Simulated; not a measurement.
**AgBr: levels of theory**

The task, for AgBr: compare levels of theory; the runs are relaxing the atoms and harmonic vibrations.

Method: DFT PBE, Gaussian basis def2-SVP, and further levels as typed in the inputs.

### 1 Starting point

Bond lengths: Ag1–Br2 2.390 Å.

As a file:

```xyz
2

Ag    0.0000    0.0000    0.0000
Br    0.0000    0.0000    2.3900
```

### 2 Relaxing the atoms: AgBr

The input, input.yaml:

```yaml
relax:
  f_tol: 0.001
  max_steps: 200
crystal:
  periodic: [false, false, false]
  atoms:
    - { symbol: Ag, position_ang: [0.0, 0.0, 0.0] }
    - { symbol: Br, position_ang: [0.0, 0.0, 2.39] }
basis:
  gaussian: { orbitals: def2-SVP }
hamiltonian:
  xc: pbe
```

Started as:

```bash
> dft run input.yaml --threads 8 --pin off --max-ram 12288MiB --backend cpu --events-out ev --progress --plain --runs-dir out
```

The log of the run (excerpt; [...] marks lines left out):

```text
Warning: RAYON_NUM_THREADS=8 ignored (pool sized by the plan → 8); use --threads N
[...]
Functional definition: PBE
[...]
627 factors; their error is unknown
[...]
mean field -74027.49472027 eV, -2720.4602533317 hartree, gradient 1.6e-5 eV, S^2 0.000000; 0 other end points of the search recorded, 0 dependent functions left out
[...]
reference -74027.49475679 eV, -2720.4602546737 hartree; 27, 27 occupied and 36, 36 virtual orbitals, 627 factors
relax step   1: F+E_penalty+E_count = -74027.49472027 eV  Δ(F+E_penalty+E_count) = +0.000e0 eV  max|allowed force component| = 2.903e-1 eV/Å  Δτ_max = 0.0000 Å  (25 SCF iters, accepted)
[...]
relax step   2: F+E_penalty+E_count = -74027.49875770 eV  Δ(F+E_penalty+E_count) = -4.037e-3 eV  max|allowed force component| = 1.878e-2 eV/Å  Δτ_max = 0.0152 Å  (24 SCF iters, accepted)
[...]
relax step   3: F+E_penalty+E_count = -74027.49877619 eV  Δ(F+E_penalty+E_count) = -1.849e-5 eV  max|allowed force component| = 6.340e-5 eV/Å  Δτ_max = 0.0010 Å  (26 SCF iters, accepted)
627 factors; their error is unknown
[...]
mean field -74027.49877619 eV, -2720.4604023841 hartree, gradient 3.1e-5 eV, S^2 0.000000; 1 other end points of the search recorded, 0 dependent functions left out
[...]
reference -74027.49881278 eV, -2720.4604037286 hartree; 27, 27 occupied and 36, 36 virtual orbitals, 627 factors
Total energy: -74027.49881278 eV, -2720.4604037286 hartree
Atom 0 at    -0.000000     0.000000    -0.014251 Å, force    -0.000000     0.000000    -0.000063 eV/Å
Atom 1 at     0.000000    -0.000000     2.404251 Å, force     0.000000    -0.000000     0.000063 eV/Å
Dipole moment:    -0.000000     0.000000    -0.920174 e Å
```

Run time: 1.7 s. Hardware: 8 threads of Arm Neoverse V1, shared host; peak memory 0.12 GiB.

Relaxation path:

| step | energy from step 1 (eV) | largest force component (eV/Å) |
| --- | --- | --- |
| 1 | 0.0000 | 0.2903 |
| 2 | -0.0040 | 0.0188 |
| 3 | -0.0041 | 0.0001 |

Step 1 is the start.

Before: Bond lengths: Ag1–Br2 2.390 Å.

After: Bond lengths: Ag1–Br2 2.419 Å.

### 3 Harmonic vibrations

It takes the final geometry of step 2.

The input, input.yaml:

```yaml
crystal:
  periodic: [false, false, false]
  atoms:
    - { symbol: Ag, position_ang: [0.0, 0.0, -0.01425119] }
    - { symbol: Br, position_ang: [0.0, 0.0, 2.40425119] }
basis:
  gaussian: { orbitals: def2-SVP }
hamiltonian:
  xc: pbe
phonons: {}
```

Started as:

```bash
> dft run input.yaml --threads 8 --pin off --max-ram 12288MiB --backend cpu --events-out ev --progress --plain --runs-dir out
```

The log of the run (excerpt; [...] marks lines left out):

```text
Warning: RAYON_NUM_THREADS=8 ignored (pool sized by the plan → 8); use --threads N
[...]
[... 1 set-up line as earlier in the session ...]
[...]
627 factors; their error is unknown
[...]
mean field -74027.49877619 eV, -2720.4604023841 hartree, gradient 1.8e-5 eV, S^2 0.000000; 0 other end points of the search recorded, 0 dependent functions left out
[...]
reference -74027.49881278 eV, -2720.4604037286 hartree; 27, 27 occupied and 36, 36 virtual orbitals, 627 factors
[...]
reference -74027.49878255 eV, -2720.4604026177 hartree; 27, 27 occupied and 36, 36 virtual orbitals, 627 factors
Total energy: -74027.49881278 eV, -2720.4604037286 hartree
Atom 0 at     0.000000     0.000000    -0.014251 Å, force    -0.000000     0.000000    -0.000064 eV/Å
Atom 1 at     0.000000     0.000000     2.404251 Å, force     0.000000     0.000000     0.000064 eV/Å
Dipole moment:    -0.000000    -0.000000    -0.920173 e Å
Vibrations: 238.32 cm⁻¹, zero-point energy 0.014774 eV
```

It took 2.7 s on 8 threads of Arm Neoverse V1, shared host; peak memory 0.1 GiB.

Harmonic frequencies from the force constants, with rigid motions projected out (i: imaginary):

```csv
mode,cm⁻¹
1,240
```

### 4 Relaxing the atoms: Hartree-Fock, Gaussian basis def2-TZVPP

The input, input.yaml:

```yaml
relax:
  f_tol: 0.001
  max_steps: 200
crystal:
  periodic: [false, false, false]
  atoms:
    - { symbol: Ag, position_ang: [0.0, 0.0, 0.0] }
    - { symbol: Br, position_ang: [0.0, 0.0, 2.39] }
basis:
  gaussian: { orbitals: def2-TZVPP }
hamiltonian:
  xc: hf
```

Started as:

```bash
> dft run input.yaml --threads 8 --pin off --max-ram 12288MiB --backend cpu --events-out ev --progress --plain --runs-dir out
```

The log of the run (excerpt; [...] marks lines left out):

```text
Warning: RAYON_NUM_THREADS=8 ignored (pool sized by the plan → 8); use --threads N
[...]
Functional definition: HF
[...]
779 factors; integrals over basis functions are off by at most 3.1e-4 eV
[...]
mean field -73976.55849246 eV, -2718.5883814855 hartree, gradient 1.6e-5 eV, S^2 0.000000; 0 other end points of the search recorded, 0 dependent functions left out
[...]
reference -73976.55849246 eV, -2718.5883814855 hartree; 27, 27 occupied and 77, 77 virtual orbitals, 779 factors
[...]
reference -73976.62070065 eV, -2718.5906675944 hartree; 27, 27 occupied and 77, 77 virtual orbitals, 779 factors
Total energy: -73976.62070065 eV, -2718.5906675944 hartree
Atom 0 at     0.000000     0.000000    -0.057138 Å, force     0.000000    -0.000000    -0.000063 eV/Å
Atom 1 at    -0.000000    -0.000000     2.447138 Å, force    -0.000000    -0.000000     0.000063 eV/Å
Dipole moment:     0.000000     0.000000    -1.537610 e Å
```

Run time: 2.4 s. Hardware: 8 threads of Arm Neoverse V1, shared host; peak memory 0.18 GiB.

The steps of the relaxation:

```
step  E - E(step 1) (eV)  largest force component (eV/Å)
   1              0.0000                          1.1736
   2             -0.0619                          0.0718
   3             -0.0622                          0.0036
   4             -0.0622                          0.0001
```

Step 1 is the start.

Before: Bond lengths: Ag1–Br2 2.390 Å.

After: Bond lengths: Ag1–Br2 2.504 Å.

### 5 Harmonic vibrations

It takes the final geometry of step 4.

The input, input.yaml:

```yaml
crystal:
  periodic: [false, false, false]
  atoms:
    - { symbol: Ag, position_ang: [0.0, 0.0, -0.05713829] }
    - { symbol: Br, position_ang: [0.0, 0.0, 2.44713829] }
basis:
  gaussian: { orbitals: def2-TZVPP }
hamiltonian:
  xc: hf
phonons: {}
```

Started as:

```bash
> dft run input.yaml --threads 8 --pin off --max-ram 12288MiB --backend cpu --events-out ev --progress --plain --runs-dir out
```

The log of the run (excerpt; [...] marks lines left out):

```text
Warning: RAYON_NUM_THREADS=8 ignored (pool sized by the plan → 8); use --threads N
[...]
[... 1 set-up line as earlier in the session ...]
[...]
781 factors; integrals over basis functions are off by at most 3.2e-4 eV
[...]
mean field -73976.62072089 eV, -2718.5906683382 hartree, gradient 1.5e-5 eV, S^2 0.000000; 0 other end points of the search recorded, 0 dependent functions left out
[...]
reference -73976.62072089 eV, -2718.5906683382 hartree; 27, 27 occupied and 77, 77 virtual orbitals, 781 factors
[...]
reference -73976.62069492 eV, -2718.5906673840 hartree; 27, 27 occupied and 77, 77 virtual orbitals, 781 factors
Total energy: -73976.62072089 eV, -2718.5906683382 hartree
Atom 0 at     0.000000     0.000000    -0.057138 Å, force    -0.000000     0.000000    -0.000127 eV/Å
Atom 1 at     0.000000     0.000000     2.447138 Å, force     0.000000    -0.000000     0.000127 eV/Å
Dipole moment:    -0.000000    -0.000000    -1.537609 e Å
Vibrations: 220.15 cm⁻¹, zero-point energy 0.013647 eV
```

Run time: 5.2 s. Hardware: 8 threads of Arm Neoverse V1, shared host; peak memory 0.19 GiB.

Harmonic frequencies from the force constants, with rigid motions projected out (i: imaginary):

```csv
mode,cm⁻¹
1,221
```

### 6 Relaxing the atoms: PBE, Gaussian basis def2-TZVPP

The input, input.yaml:

```yaml
relax:
  f_tol: 0.001
  max_steps: 200
crystal:
  periodic: [false, false, false]
  atoms:
    - { symbol: Ag, position_ang: [0.0, 0.0, 0.0] }
    - { symbol: Br, position_ang: [0.0, 0.0, 2.39] }
basis:
  gaussian: { orbitals: def2-TZVPP }
hamiltonian:
  xc: pbe
```

Started as:

```bash
> dft run input.yaml --threads 8 --pin off --max-ram 12288MiB --backend cpu --events-out ev --progress --plain --runs-dir out
```

The log of the run (excerpt; [...] marks lines left out):

```text
Warning: RAYON_NUM_THREADS=8 ignored (pool sized by the plan → 8); use --threads N
[...]
[... 1 set-up line as earlier in the session ...]
[...]
720 factors; their error is unknown
[...]
mean field -74037.05359833 eV, -2720.8115356212 hartree, gradient 6.7e-5 eV, S^2 0.000000; 0 other end points of the search recorded, 0 dependent functions left out
[...]
reference -74037.05363645 eV, -2720.8115370221 hartree; 27, 27 occupied and 77, 77 virtual orbitals, 720 factors
[...]
reference -74037.05507401 eV, -2720.8115898513 hartree; 27, 27 occupied and 77, 77 virtual orbitals, 720 factors
Total energy: -74037.05507401 eV, -2720.8115898513 hartree
Atom 0 at    -0.000000    -0.000000    -0.008638 Å, force     0.000000     0.000000     0.000004 eV/Å
Atom 1 at     0.000000     0.000000     2.398638 Å, force     0.000000    -0.000000    -0.000004 eV/Å
Dipole moment:    -0.000000     0.000000    -0.962838 e Å
```

Wall time 2.4 s (8 threads of Arm Neoverse V1, shared host); peak memory 0.17 GiB.

The steps of the relaxation:

| step | energy from step 1 (eV) | largest force component (eV/Å) |
| --- | --- | --- |
| 1 | 0.0000 | 0.1685 |
| 2 | -0.0014 | 0.0039 |
| 3 | -0.0014 | 0.0000 |

Step 1 is the start.

Before: Bond lengths: Ag1–Br2 2.390 Å.

After: Bond lengths: Ag1–Br2 2.407 Å.

### 7 Harmonic vibrations

It takes the final geometry of step 6.

The input, input.yaml:

```yaml
crystal:
  periodic: [false, false, false]
  atoms:
    - { symbol: Ag, position_ang: [0.0, 0.0, -0.00863847] }
    - { symbol: Br, position_ang: [0.0, 0.0, 2.39863847] }
basis:
  gaussian: { orbitals: def2-TZVPP }
hamiltonian:
  xc: pbe
phonons: {}
```

Started as:

```bash
> dft run input.yaml --threads 8 --pin off --max-ram 12288MiB --backend cpu --events-out ev --progress --plain --runs-dir out
```

The log of the run (excerpt; [...] marks lines left out):

```text
Warning: RAYON_NUM_THREADS=8 ignored (pool sized by the plan → 8); use --threads N
[...]
[... 1 set-up line as earlier in the session ...]
[...]
720 factors; their error is unknown
[...]
mean field -74037.05503583 eV, -2720.8115884485 hartree, gradient 5.3e-5 eV, S^2 0.000000; 0 other end points of the search recorded, 0 dependent functions left out
[...]
reference -74037.05507401 eV, -2720.8115898513 hartree; 27, 27 occupied and 77, 77 virtual orbitals, 720 factors
[...]
reference -74037.05504454 eV, -2720.8115887684 hartree; 27, 27 occupied and 77, 77 virtual orbitals, 720 factors
Total energy: -74037.05507401 eV, -2720.8115898513 hartree
Atom 0 at     0.000000     0.000000    -0.008638 Å, force     0.000000     0.000000     0.000004 eV/Å
Atom 1 at     0.000000     0.000000     2.398638 Å, force    -0.000000     0.000000    -0.000004 eV/Å
Dipole moment:     0.000000     0.000000    -0.962841 e Å
Vibrations: 235.93 cm⁻¹, zero-point energy 0.014626 eV
```

Wall time 4.1 s (8 threads of Arm Neoverse V1, shared host); peak memory 0.14 GiB.

Harmonic frequencies from the force constants, with rigid motions projected out (i: imaginary):

```csv
mode,cm⁻¹
1,237
```

### 8 Relaxing the atoms: r2SCAN, Gaussian basis def2-TZVPP

The input, input.yaml:

```yaml
relax:
  f_tol: 0.001
  max_steps: 200
crystal:
  periodic: [false, false, false]
  atoms:
    - { symbol: Ag, position_ang: [0.0, 0.0, 0.0] }
    - { symbol: Br, position_ang: [0.0, 0.0, 2.39] }
basis:
  gaussian: { orbitals: def2-TZVPP }
hamiltonian:
  xc: r2scan
```

Started as:

```bash
> dft run input.yaml --threads 8 --pin off --max-ram 12288MiB --backend cpu --events-out ev --progress --plain --runs-dir out
```

The log of the run (excerpt; [...] marks lines left out):

```text
Warning: RAYON_NUM_THREADS=8 ignored (pool sized by the plan → 8); use --threads N
[...]
Functional definition: r2SCAN
[...]
720 factors; their error is unknown
[...]
mean field -74048.14862895 eV, -2721.2192704759 hartree, gradient 6.2e-6 eV, S^2 0.000000; 0 other end points of the search recorded, 0 dependent functions left out
[...]
reference -74048.14864197 eV, -2721.2192709546 hartree; 27, 27 occupied and 77, 77 virtual orbitals, 720 factors
[...]
reference -74048.14873139 eV, -2721.2192742405 hartree; 27, 27 occupied and 77, 77 virtual orbitals, 720 factors
Total energy: -74048.14873139 eV, -2721.2192742405 hartree
Atom 0 at     0.000000    -0.000000    -0.002106 Å, force    -0.000000     0.000000     0.000000 eV/Å
Atom 1 at    -0.000000     0.000000     2.392106 Å, force     0.000000    -0.000000    -0.000000 eV/Å
Dipole moment:     0.000000     0.000000    -1.058534 e Å
```

Run time: 3.5 s. Hardware: 8 threads of Arm Neoverse V1, shared host; peak memory 0.2 GiB.

Step by step:

```csv
step,energy from step 1 (eV),largest force component (eV/Å)
1,0.0000,0.0426
2,-0.0001,0.0026
3,-0.0001,0.0000
```

Step 1 is the start.

Before: Bond lengths: Ag1–Br2 2.390 Å.

After: Bond lengths: Ag1–Br2 2.394 Å.

### 9 Harmonic vibrations

It takes the final geometry of step 8.

The input, input.yaml:

```yaml
crystal:
  periodic: [false, false, false]
  atoms:
    - { symbol: Ag, position_ang: [0.0, 0.0, -0.00210628] }
    - { symbol: Br, position_ang: [0.0, 0.0, 2.39210628] }
basis:
  gaussian: { orbitals: def2-TZVPP }
hamiltonian:
  xc: r2scan
phonons: {}
```

Started as:

```bash
> dft run input.yaml --threads 8 --pin off --max-ram 12288MiB --backend cpu --events-out ev --progress --plain --runs-dir out
```

The log of the run (excerpt; [...] marks lines left out):

```text
Warning: RAYON_NUM_THREADS=8 ignored (pool sized by the plan → 8); use --threads N
[...]
[... 1 set-up line as earlier in the session ...]
[...]
720 factors; their error is unknown
[...]
mean field -74048.14871835 eV, -2721.2192737616 hartree, gradient 6.7e-6 eV, S^2 0.000000; 0 other end points of the search recorded, 0 dependent functions left out
[...]
reference -74048.14873139 eV, -2721.2192742405 hartree; 27, 27 occupied and 77, 77 virtual orbitals, 720 factors
[...]
reference -74048.14869997 eV, -2721.2192730860 hartree; 27, 27 occupied and 77, 77 virtual orbitals, 720 factors
Total energy: -74048.14873139 eV, -2721.2192742405 hartree
Atom 0 at     0.000000     0.000000    -0.002106 Å, force    -0.000000     0.000000     0.000000 eV/Å
Atom 1 at     0.000000     0.000000     2.392106 Å, force    -0.000000    -0.000000    -0.000000 eV/Å
Dipole moment:    -0.000000     0.000000    -1.058534 e Å
Vibrations: 243.59 cm⁻¹, zero-point energy 0.015101 eV
```

It took 7.3 s on 8 threads of Arm Neoverse V1, shared host; peak memory 0.16 GiB.

Harmonic frequencies from the force constants, with rigid motions projected out (i: imaginary):

```csv
mode,cm⁻¹
1,245
```

### 10 Relaxing the atoms: B3LYP, Gaussian basis def2-TZVPP

The input, input.yaml:

```yaml
relax:
  f_tol: 0.001
  max_steps: 200
crystal:
  periodic: [false, false, false]
  atoms:
    - { symbol: Ag, position_ang: [0.0, 0.0, 0.0] }
    - { symbol: Br, position_ang: [0.0, 0.0, 2.39] }
basis:
  gaussian: { orbitals: def2-TZVPP }
hamiltonian:
  xc: { name: B3LYP }
```

Started as:

```bash
> dft run input.yaml --threads 8 --pin off --max-ram 12288MiB --backend cpu --events-out ev --progress --plain --runs-dir out
```

The log of the run (excerpt; [...] marks lines left out):

```text
Warning: RAYON_NUM_THREADS=8 ignored (pool sized by the plan → 8); use --threads N
[...]
Functional definition: B3LYP
[...]
775 factors; their error is unknown
[...]
mean field -74049.50382800 eV, -2721.2690731224 hartree, gradient 3.5e-5 eV, S^2 0.000000; 0 other end points of the search recorded, 0 dependent functions left out
[...]
reference -74049.50402777 eV, -2721.2690804640 hartree; 27, 27 occupied and 77, 77 virtual orbitals, 775 factors
[...]
reference -74049.51242917 eV, -2721.2693892099 hartree; 27, 27 occupied and 77, 77 virtual orbitals, 775 factors
Total energy: -74049.51242917 eV, -2721.2693892099 hartree
Atom 0 at     0.000000    -0.000000    -0.020870 Å, force     0.000000     0.000000    -0.000080 eV/Å
Atom 1 at    -0.000000     0.000000     2.410870 Å, force     0.000000    -0.000000     0.000080 eV/Å
Dipole moment:    -0.000000     0.000000    -1.073756 e Å
```

Run time: 2.6 s. Hardware: 8 threads of Arm Neoverse V1, shared host; peak memory 0.19 GiB.

Step by step:

```
step  E - E(step 1) (eV)  largest force component (eV/Å)
   1              0.0000                          0.4144
   2             -0.0084                          0.0159
   3             -0.0084                          0.0001
```

Step 1 is the start.

Before: Bond lengths: Ag1–Br2 2.390 Å.

After: Bond lengths: Ag1–Br2 2.432 Å.

### 11 Harmonic vibrations

It takes the final geometry of step 10.

The input, input.yaml:

```yaml
crystal:
  periodic: [false, false, false]
  atoms:
    - { symbol: Ag, position_ang: [0.0, 0.0, -0.02087024] }
    - { symbol: Br, position_ang: [0.0, 0.0, 2.41087024] }
basis:
  gaussian: { orbitals: def2-TZVPP }
hamiltonian:
  xc: { name: B3LYP }
phonons: {}
```

Started as:

```bash
> dft run input.yaml --threads 8 --pin off --max-ram 12288MiB --backend cpu --events-out ev --progress --plain --runs-dir out
```

The log of the run (excerpt; [...] marks lines left out):

```text
Warning: RAYON_NUM_THREADS=8 ignored (pool sized by the plan → 8); use --threads N
[...]
[... 1 set-up line as earlier in the session ...]
[...]
775 factors; their error is unknown
[...]
mean field -74049.51222875 eV, -2721.2693818443 hartree, gradient 5.1e-5 eV, S^2 0.000000; 0 other end points of the search recorded, 0 dependent functions left out
[...]
reference -74049.51242917 eV, -2721.2693892099 hartree; 27, 27 occupied and 77, 77 virtual orbitals, 775 factors
[...]
reference -74049.51240043 eV, -2721.2693881535 hartree; 27, 27 occupied and 77, 77 virtual orbitals, 775 factors
Total energy: -74049.51242917 eV, -2721.2693892099 hartree
Atom 0 at     0.000000     0.000000    -0.020870 Å, force     0.000000     0.000000    -0.000081 eV/Å
Atom 1 at     0.000000     0.000000     2.410870 Å, force     0.000000    -0.000000     0.000081 eV/Å
Dipole moment:     0.000000    -0.000000    -1.073755 e Å
Vibrations: 232.07 cm⁻¹, zero-point energy 0.014386 eV
```

Wall time 6 s (8 threads of Arm Neoverse V1, shared host); peak memory 0.19 GiB.

Harmonic frequencies from the force constants, with rigid motions projected out (i: imaginary):

```csv
mode,cm⁻¹
1,233
```

### 12 Relaxing the atoms: PBE0, Gaussian basis def2-TZVPP

The input, input.yaml:

```yaml
relax:
  f_tol: 0.001
  max_steps: 200
crystal:
  periodic: [false, false, false]
  atoms:
    - { symbol: Ag, position_ang: [0.0, 0.0, 0.0] }
    - { symbol: Br, position_ang: [0.0, 0.0, 2.39] }
basis:
  gaussian: { orbitals: def2-TZVPP }
hamiltonian:
  xc: pbe0
```

Started as:

```bash
> dft run input.yaml --threads 8 --pin off --max-ram 12288MiB --backend cpu --events-out ev --progress --plain --runs-dir out
```

The log of the run (excerpt; [...] marks lines left out):

```text
Warning: RAYON_NUM_THREADS=8 ignored (pool sized by the plan → 8); use --threads N
[...]
Functional definition: PBE0
[...]
799 factors; their error is unknown
[...]
mean field -74039.02873853 eV, -2720.8841206849 hartree, gradient 2.4e-5 eV, S^2 0.000000; 0 other end points of the search recorded, 0 dependent functions left out
[...]
reference -74039.02876791 eV, -2720.8841217646 hartree; 27, 27 occupied and 77, 77 virtual orbitals, 799 factors
[...]
reference -74039.03023977 eV, -2720.8841758544 hartree; 27, 27 occupied and 77, 77 virtual orbitals, 799 factors
Total energy: -74039.03023977 eV, -2720.8841758544 hartree
Atom 0 at     0.000000     0.000000    -0.008558 Å, force     0.000000    -0.000000    -0.000018 eV/Å
Atom 1 at    -0.000000    -0.000000     2.398558 Å, force    -0.000000     0.000000     0.000018 eV/Å
Dipole moment:    -0.000000     0.000000    -1.125122 e Å
```

It took 2.5 s on 8 threads of Arm Neoverse V1, shared host; peak memory 0.2 GiB.

Step by step:

| step | energy from step 1 (eV) | largest force component (eV/Å) |
| --- | --- | --- |
| 1 | 0.0000 | 0.1740 |
| 2 | -0.0015 | 0.0113 |
| 3 | -0.0015 | 0.0000 |

Step 1 is the start.

Before: Bond lengths: Ag1–Br2 2.390 Å.

After: Bond lengths: Ag1–Br2 2.407 Å.

### 13 Harmonic vibrations

It takes the final geometry of step 12.

The input, input.yaml:

```yaml
crystal:
  periodic: [false, false, false]
  atoms:
    - { symbol: Ag, position_ang: [0.0, 0.0, -0.00855816] }
    - { symbol: Br, position_ang: [0.0, 0.0, 2.39855816] }
basis:
  gaussian: { orbitals: def2-TZVPP }
hamiltonian:
  xc: pbe0
phonons: {}
```

Started as:

```bash
> dft run input.yaml --threads 8 --pin off --max-ram 12288MiB --backend cpu --events-out ev --progress --plain --runs-dir out
```

The log of the run (excerpt; [...] marks lines left out):

```text
Warning: RAYON_NUM_THREADS=8 ignored (pool sized by the plan → 8); use --threads N
[...]
[... 1 set-up line as earlier in the session ...]
[...]
799 factors; their error is unknown
[...]
mean field -74039.03021035 eV, -2720.8841747733 hartree, gradient 2.6e-5 eV, S^2 0.000000; 0 other end points of the search recorded, 0 dependent functions left out
[...]
reference -74039.03023977 eV, -2720.8841758544 hartree; 27, 27 occupied and 77, 77 virtual orbitals, 799 factors
[...]
reference -74039.03020896 eV, -2720.8841747222 hartree; 27, 27 occupied and 77, 77 virtual orbitals, 799 factors
Total energy: -74039.03023977 eV, -2720.8841758544 hartree
Atom 0 at     0.000000     0.000000    -0.008558 Å, force     0.000000    -0.000000    -0.000019 eV/Å
Atom 1 at     0.000000     0.000000     2.398558 Å, force    -0.000000    -0.000000     0.000019 eV/Å
Dipole moment:     0.000000    -0.000000    -1.125123 e Å
Vibrations: 241.05 cm⁻¹, zero-point energy 0.014943 eV
```

Wall time 6.1 s (8 threads of Arm Neoverse V1, shared host); peak memory 0.2 GiB.

Harmonic frequencies from the force constants, with rigid motions projected out (i: imaginary):

```csv
mode,cm⁻¹
1,242
```

(Part 1 of 2 ends here.)
